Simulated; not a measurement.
# Monolayer Hf2CS2 (M2XT2-fcc type, a generated structure): relaxation and tunnelling images

The task: relax monolayer Hf2CS2 (M2XT2-fcc type, a generated structure) and compute the vacuum tail of its states by energy, as an STM tip samples it.

Program: an electronic-structure code. Level of theory: DFT PBE+D3(BJ), scalar-relativistic, plane waves, PAW. These are calculated values, not measurements.

### 1 The starting structure

It takes space group P-3m1 (No. 164, trigonal). Conventional cell: a = 3.316 Å, b = 3.316 Å, c = 26.368 Å, α = 90.00°, β = 90.00°, γ = 120.00°. Hf (site symmetry 3m) is surrounded by 3 C at 2.34 Å and 3 S at 2.66 Å. C (site symmetry -3m) is surrounded by 6 Hf at 2.34 Å. S (site symmetry 3m) is surrounded by 3 Hf at 2.66 Å.

Coordinates:

```
Hf C S
1.0
     3.31570    0.00000    0.00000
    -1.65785    2.87148    0.00000
     0.00000    0.00000   26.36779
Hf C S
2 1 2
Direct
  0.33333 0.66667 0.55071
  0.66667 0.33333 0.44929
  0.00000 0.00000 0.50000
  0.66667 0.33333 0.62075
  0.33333 0.66667 0.37925
```

Free-standing sheet.

### 2 Relaxing the sheet and its cell in the plane

input.yaml reads:

```yaml
crystal:
  lattice:
    - [3.3157, 0.0, 0.0]
    - [-1.65785, 2.87148043, 0.0]
    - [0.0, 0.0, 26.3677918562]
  atoms:
    - { symbol: Hf, position: [0.33333333, 0.66666667, 0.5507062837] }
    - { symbol: Hf, position: [0.66666667, 0.33333333, 0.4492937163] }
    - { symbol: C, position: [0.0, 0.0, 0.5] }
    - { symbol: S, position: [0.66666667, 0.33333333, 0.6207494335] }
    - { symbol: S, position: [0.33333333, 0.66666667, 0.3792505665] }
basis:
  ecutwfc: 420.0
  fft_grid_basis: typed
kpoints:
  mp_grid: { grid: [12, 12, 1] }
hamiltonian:
  xc: pbe
  dispersion: d3bj
  pseudopotentials: { kind: paw }
scf:
  occupations: { method: gaussian, width: 0.05 }
output:
  forces: true
  eigenvalues: true
  stress: true
efield:
  axis: 3
  dipole_correction: true
  ramp_width: 0.04
relax:
  adjacent_minimum: "off"
  f_tol: 0.02
  max_steps: 60
  cell: { fix: [c, alpha, beta], stress_tol: 0.05 }
```

Launch:

```bash
dft run input.yaml --threads 1 --pin off --max-ram 2211MiB --backend cpu --events-out ev --progress --plain --runs-dir out
```

What it wrote:

```text
Warning: RAYON_NUM_THREADS=1 ignored (pool sized by the plan → 1); use --threads N
Engine: dft, aarch64-unknown-linux-gnu
Pseudopotentials: kind: paw
Pseudopotential: Hf, paw, valence charge 26, recommended cutoff 420 eV (normal), Hf.paw
Pseudopotential: C, paw, valence charge 4, recommended cutoff 420 eV (normal), C.paw
Pseudopotential: S, paw, valence charge 6, recommended cutoff 420 eV (normal), S.paw
Functional definition: PBE
  parameter kappa = 0.804
  parameter beta = 0.06672455060314922
  exchange = pbe_x(kappa = kappa, mu = beta*pi^2/3)
  correlation = pbe_c(beta = beta)
Crystal: 5 atoms, lattice volume = 251.047 Å³
Basis set: ecut = 420 eV, 5021 PW (Γ), exchange–correlation on 48×48×360 points (8 copies of the dense FFT grid, shifted against one another)
Bands: 41, of which v1, the nominal top of the filled ones, is band 34 counted from 1 (33 counted from 0)
Symmetry: 6 space group operations
k-points: 19 of 144 (time reversal used)
Non-local potential: Hf, projectors of the file, l = 0: 3, l = 1: 2, l = 2: 2, l = 3: 3
Non-local potential: C, projectors of the file, l = 0: 2, l = 1: 2, l = 2: 1
Non-local potential: S, projectors of the file, l = 0: 2, l = 1: 2, l = 2: 2
PAW form: soft (Blöchl's): semilocal exchange-correlation on the pseudo side does not see the compensation charge
PAW one-centre angular grid: Hf, 590 points (default); XC on 64 Gauss nodes
PAW one-centre angular grid: C, 110 points (default); XC on 64 Gauss nodes
PAW one-centre angular grid: S, 110 points (default); XC on 64 Gauss nodes
Initial density: superposition of atomic densities (neutral atoms: chi_scale 0, normalization atom), corrected by the library's trained network
Initial wavefunctions: pseudopotential atomic-orbital guess
Functional: x = pbe(κ = 0.804, μ = 0.2195149727645171), c = pbe(β = 0.06672455060314922)
SCF iter   1: F=—  HF=-33504.530341 eV  |F-HF|=—  |Δ(HF+E_count)|=         —  Δρ=2.49e-3  dr2=5.98e-2  ethr=1.77e-3  p=0.000 e·Å  D=1.43e-13 V/Å  ΔV_dip=-0.00 eV  dr2_dipole=1.17e-8  V_vac-E_F(+/−)=5.97/5.97 eV  ⟨swp⟩=7.9  Hψ=3388  notcnv=0  defer=3
efield: sawtooth ramp at fractional position 0.9800 (placed from the atoms, in the widest stretch of the axis that holds none; the zero of the levels goes with the place), width 0.0400; the density the first Hamiltonian is built on has a dipole p = 0.000 e·Å; the dipole correction subtracts the counter field D = 1.43e-13 V/Å, which shifts the + side's vacuum level by -0.00 eV against the − side's; the planar-averaged density in the ramp window peaks in size at 2.9e-6 e/Å³
preconditioner: auto → LDOS  [metal: Δε(μ)=0.008 eV  Ē_g=16.081 eV  σ=0.050 eV  W_gap=0.09  n_scr=24 (ndim 8)  ℏωp=18.7 eV  f_vac=0.641  D(μ)=3.98/eV (n_scr^D=14)  β→1.0]
SCF iter   2: F=—  HF=-33504.531993 eV  |F-HF|=—  |Δ(HF+E_count)|=   1.65e-3  Δρ=1.59e-3  dr2=1.00e-2  ethr=8.79e-5  p=0.000 e·Å  D=4.27e-6 V/Å  ΔV_dip=-0.00 eV  dr2_dipole=3.45e-9  V_vac-E_F(+/−)=6.07/6.07 eV  ⟨swp⟩=2.2  Hψ=1644  notcnv=0  defer=38
SCF iter   3: F=—  HF=-33504.532013 eV  |F-HF|=—  |Δ(HF+E_count)|=   2.01e-5  Δρ=1.12e-3  dr2=5.75e-3  ethr=1.48e-5  p=-0.000 e·Å  D=-8.52e-6 V/Å  ΔV_dip=0.00 eV  dr2_dipole=5.39e-9  V_vac-E_F(+/−)=6.09/6.09 eV  ⟨swp⟩=2.0  Hψ=1444  notcnv=0  defer=38
SCF iter   4: F=—  HF=-33504.530504 eV  |F-HF|=—  |Δ(HF+E_count)|=   1.51e-3  Δρ=1.64e-4  dr2=2.66e-4  ethr=8.45e-6  p=-0.000 e·Å  D=-2.18e-6 V/Å  ΔV_dip=0.00 eV  dr2_dipole=1.37e-9  V_vac-E_F(+/−)=6.09/6.09 eV  ⟨swp⟩=2.0  Hψ=1444  notcnv=0  defer=38
SCF iter   5: F=—  HF=-33504.530543 eV  |F-HF|=—  |Δ(HF+E_count)|=   3.96e-5  Δρ=5.61e-5  dr2=1.12e-5  ethr=3.90e-7  p=-0.000 e·Å  D=-3.09e-7 V/Å  ΔV_dip=0.00 eV  dr2_dipole=2.70e-10  V_vac-E_F(+/−)=6.09/6.09 eV  ⟨swp⟩=2.6  Hψ=1263  notcnv=0  defer=38
SCF iter   6: F=—  HF=-33504.530433 eV  |F-HF|=—  |Δ(HF+E_count)|=   1.10e-4  Δρ=2.04e-5  dr2=1.30e-6  ethr=1.64e-8  p=-0.000 e·Å  D=-5.68e-7 V/Å  ΔV_dip=0.00 eV  dr2_dipole=9.55e-11  V_vac-E_F(+/−)=6.09/6.09 eV  ⟨swp⟩=2.4  Hψ=1472  notcnv=0  defer=38
SCF iter   7: F=—  HF=-33504.530433 eV  |F-HF|=—  |Δ(HF+E_count)|=   7.33e-7  Δρ=8.10e-6  dr2=1.09e-7  ethr=1.91e-9  p=-0.000 e·Å  D=-2.98e-7 V/Å  ΔV_dip=0.00 eV  dr2_dipole=4.49e-11  V_vac-E_F(+/−)=6.09/6.09 eV  ⟨swp⟩=2.6  Hψ=1706  notcnv=0  defer=38
SCF iter   8: F=-33504.530434 eV  HF=-33504.530434 eV  |F-HF|=1.44e-7  |Δ(HF+E_count)|=   3.66e-7  Δρ=2.82e-6  dr2=2.01e-8  ethr=1.47e-10  p=-0.000 e·Å  D=-1.49e-7 V/Å  ΔV_dip=0.00 eV  dr2_dipole=1.19e-11  V_vac-E_F(+/−)=6.09/6.09 eV  ⟨swp⟩=13.5  Hψ=4307  notcnv=0
SCF 1 converged in 8 iterations: F = -33504.530434 eV  dr2 = 2.01e-8
relax step   1: F+E_penalty+E_count = -33504.53043393 eV  Δ(F+E_penalty+E_count) = +0.000e0 eV  max|allowed force component| = 2.286e0 eV/Å  Δτ_max = 0.0000 Å  P = -2.276 GPa  Ω = 251.047 Å³  fix = [c, alpha, beta]  reactions: c -6.795 GPa  (8 SCF iters, dr2 threshold 1.00e-7 eV, accepted)
[... from here on, the SCF cycles and remarks between the steps are left out ...]
relax step   2: F+E_penalty+E_count = -33505.12823566 eV  Δ(F+E_penalty+E_count) = -5.978e-1 eV  max|allowed force component| = 6.055e-1 eV/Å  Δτ_max = 0.1948 Å  P = +0.557 GPa  Ω = 252.677 Å³  energy of the carried Pulay correction = -2.942e-4 eV  fix = [c, alpha, beta]  reactions: c -2.161 GPa  (8 SCF iters, dr2 threshold 5.00e-7 eV, accepted)
relax step   3: F+E_penalty+E_count = -33505.11542114 eV  Δ(F+E_penalty+E_count) = +1.281e-2 eV  max|allowed force component| = 1.709e0 eV/Å  Δτ_max = 0.1938 Å  P = +0.828 GPa  Ω = 268.407 Å³  energy of the carried Pulay correction = -3.039e-3 eV  fix = [c, alpha, beta]  (7 SCF iters, dr2 threshold 5.00e-7 eV, rejected (line search))
relax step   4: F+E_penalty+E_count = -33505.25860450 eV  Δ(F+E_penalty+E_count) = -1.304e-1 eV  max|allowed force component| = 7.393e-2 eV/Å  Δτ_max = 0.0944 Å  P = +0.378 GPa  Ω = 261.795 Å³  energy of the carried Pulay correction = -1.906e-3 eV  fix = [c, alpha, beta]  reactions: c -0.114 GPa  (11 SCF iters, accepted)
relax step   5: F+E_penalty+E_count = -33505.26535285 eV  Δ(F+E_penalty+E_count) = -6.748e-3 eV  max|allowed force component| = 4.970e-2 eV/Å  Δτ_max = 0.0159 Å  P = +0.078 GPa  Ω = 264.889 Å³  energy of the carried Pulay correction = -2.439e-3 eV  fix = [c, alpha, beta]  reactions: c +0.033 GPa  (6 SCF iters, dr2 threshold 5.00e-7 eV, accepted)
relax step   6: F+E_penalty+E_count = -33505.26551389 eV  Δ(F+E_penalty+E_count) = -1.610e-4 eV  max|allowed force component| = 1.658e-2 eV/Å  Δτ_max = 0.0025 Å  P = -0.016 GPa  Ω = 265.525 Å³  energy of the carried Pulay correction = -2.548e-3 eV  fix = [c, alpha, beta]  reactions: c -0.027 GPa  (5 SCF iters, dr2 threshold 1.54e-7 eV, accepted)
relax step   7: F+E_penalty+E_count = -33505.26878687 eV  Δ(F+E_penalty+E_count) = -3.273e-3 eV  max|allowed force component| = 1.722e-2 eV/Å  Δτ_max = 0.0000 Å  P = -0.004 GPa  Ω = 265.525 Å³  fix = [c, alpha, beta]  reactions: c -0.021 GPa  stress off target by 4.51e-3 GPa on what of the cell is left free  SCF on the basis re-selected at this cell (its energy is not comparable with the rows above)  (7 SCF iters)
basis re-selected at this cell: Δ(F+E_penalty+E_count) = -3.273e-3 eV, ΔP = +0.012 GPa vs the last step (what re-selecting the basis moved, of the pressure what is left beyond the Pulay correction that the steps carried, after the strain that the cell walked since its last selection, with what the two solves' SCF thresholds leave and, on support functions, any second-order correction that the steps lacked; it is no measure of the basis error at this ecutwfc). This SCF's stress stands 4.51e-3 GPa from its target on what of the cell is left free (relax.cell.stress_tol is 5.00e-2 GPa) and its largest allowed force component is 1.72e-2 eV/Å (relax.f_tol is 2.00e-2 eV/Å): within both
SCF converged after 7 iterations
Free energy (F): -33505.268787 eV
Harris-Foulkes:  -33505.268787 eV  (|F-HF|=1.02e-10)
Internal energy: -33505.268032 eV  (E = F + TS)
E sigma→0 (E₀):  -33505.268409 eV
Entropy (-TS):   -0.000755 eV (-0.151 meV/atom)
Fermi energy:    0.034505 eV
Dipole field:    D = -0.000000 V/Å  (p = -0.000000 e·Å, saw-weighted, corrected)
Work function:   Φ+ = 6.2773 eV   Φ− = 6.2773 eV
Levels:          The Fermi level and band energies are counted from a zero that moves with the ramp; work functions are not
--- Per-component energies (eV) ---
  E_band       = -1030.919270
  E_kinetic    = 1146.539781
  E_local      = -120366.806977  (includes V_loc(G=0)·N_el)
  E_nonlocal   = -2403.717651
  E_hartree    = 59265.130902
  E_xc         = -843.236181
  E_vxc        = -768.036024  (∫ρ·V_xc dr)
  E_paw        = -15154.334313  (= ΣΔE_a)
  E_vpaw       = 2830.840298  (= ΣTr[D̂ρ^β])
  E_aug_tail   = 0.000007  (compensation charges beyond the density's cutoff)
  E_efield     = 0.000000  (sawtooth field / dipole correction)
  E_vefield    = -0.000000  (∫n·V_field dr)
  E_ewald      = 44852.557682
  E_disp       = -1.401282  (pairwise vdW)
  E_smearing   = -0.000755  (= −TS)
  E_closure    = -0.000000  (closes the sum)
  Σ components = -33505.268787   (vs F -33505.268787, Δ=0.00e0)
--- Forces (eV/Å), atoms counted from 1 ---
  atom   1  Hf     0.00000000     0.00000000    -0.01721624
  atom   2  Hf     0.00000000    -0.00000000     0.01721635
  atom   3  C      0.00000000     0.00000000     0.00000010
  atom   4  S      0.00000000    -0.00000000     0.00278844
  atom   5  S      0.00000000     0.00000000    -0.00278862
  max |Σ_I F_I| component: 1.83e-8 eV/Å
--- Stress (GPa, compression-positive) ---
        0.004505       0.000000       0.000000
        0.000000       0.004505       0.000000
        0.000000       0.000000      -0.020548
  P = ⅓ Tr σ = -0.0038 GPa (-0.038 kbar)
--- Band table (eV; the first three rows and the last of 19) ---
  k-point 0: bands = ["-61.3344", "-61.3150", "-30.2300", "-29.9256", "-29.8995", "-29.8995", "-29.8601", "-29.8601", "-12.8517", "-12.5028", "-11.3768", "-11.2965", "-11.2798", "-11.2798", "-11.2733", "-11.2659", "-11.2659", "-11.2489", "-11.2454", "-11.2454", "-11.2374", "-11.2358", "-11.2353", "-11.2353", "-9.8585", "-5.0486", "-2.7546", "-2.5683", "-2.5683", "-1.0659", "-1.0659", "-0.4434", "0.6618", "0.6618", "1.8010", "1.8010", "2.0566", "3.6280", "3.6578", "3.6578", "4.8858"]
[... 3 lines left out ...]
--- Relaxed structure (6 steps of the walk, 5 accepted, 1 SCFs on fresh bases) ---
  F+E_penalty+E_count = -33505.26878687 eV   max|allowed force component| = 1.722e-2 eV/Å   (the final SCF, on the basis selected at the relaxed cell)
  cell:  # Å, volume = 265.5253 Å³
    - [3.409971826304352, 3.488758432927572e-18, 8.078934325940314e-83]
    - [-1.704985913152176, 2.953122227768786, 1.8452029772441135e-82]
    - [6.424696407261376e-82, 2.0653148229540318e-81, 26.3677918562]
  atoms:
    - { symbol: Hf, position: [0.3333333333333333, 0.6666666666666666, 0.550004970964237] }
    - { symbol: Hf, position: [0.6666666666666665, 0.3333333333333333, 0.4499950288638593] }
    - { symbol: C, position: [-2.2991133411447934e-25, 6.882376392040969e-32, 0.49999999973959364] }
    - { symbol: S, position: [0.6666666666666665, 0.3333333333333333, 0.609142180966506] }
    - { symbol: S, position: [0.3333333333333333, 0.6666666666666666, 0.39085781946580445] }
```

It took 4.5 min on 1 thread of Arm Neoverse N1, shared host; peak memory 0.51 GiB.

Step by step:

| step | energy from step 1 (eV/cell) | largest force component (eV/Å) |
| --- | --- | --- |
| 1 | 0.0000 | 2.2856 |
| 2 | -0.5978 | 0.6055 |
| 3 | -0.5850 | 1.7091 |
| 4 | -0.7282 | 0.0739 |
| 5 | -0.7349 | 0.0497 |
| 6 | -0.7351 | 0.0166 |
| 7 | -0.7384 | 0.0172 |

Step 1 is the start. Step 7 repeats the geometry before it on a plane-wave basis chosen anew for that cell, so its energy need not be comparable with the rows above. Step 3 was tried and not accepted.

|  | before | after | change |
| --- | --- | --- | --- |
| a (Å) | 3.316 | 3.410 | +2.8 % |
| b (Å) | 3.316 | 3.410 | +2.8 % |
| γ (°) | 120.00 | 120.00 | -0.0 % |
| thickness between outer atoms (Å) | 6.368 | 5.756 | -9.6 % |

The cell repeats along c, and a dipole correction in the vacuum removes the field between the copies.

From the log: work function 6.28 eV.

### 3 The cell for the images

Clean surface before relaxation. Layers, bottom to top:

```tsv
plane	atoms per cell	height over the lowest (Å)
1	S	0.00
2	Hf	1.56
3	C	2.88
4	Hf	4.20
5	S	5.76
```

(Part 1 of 3 ends here.)
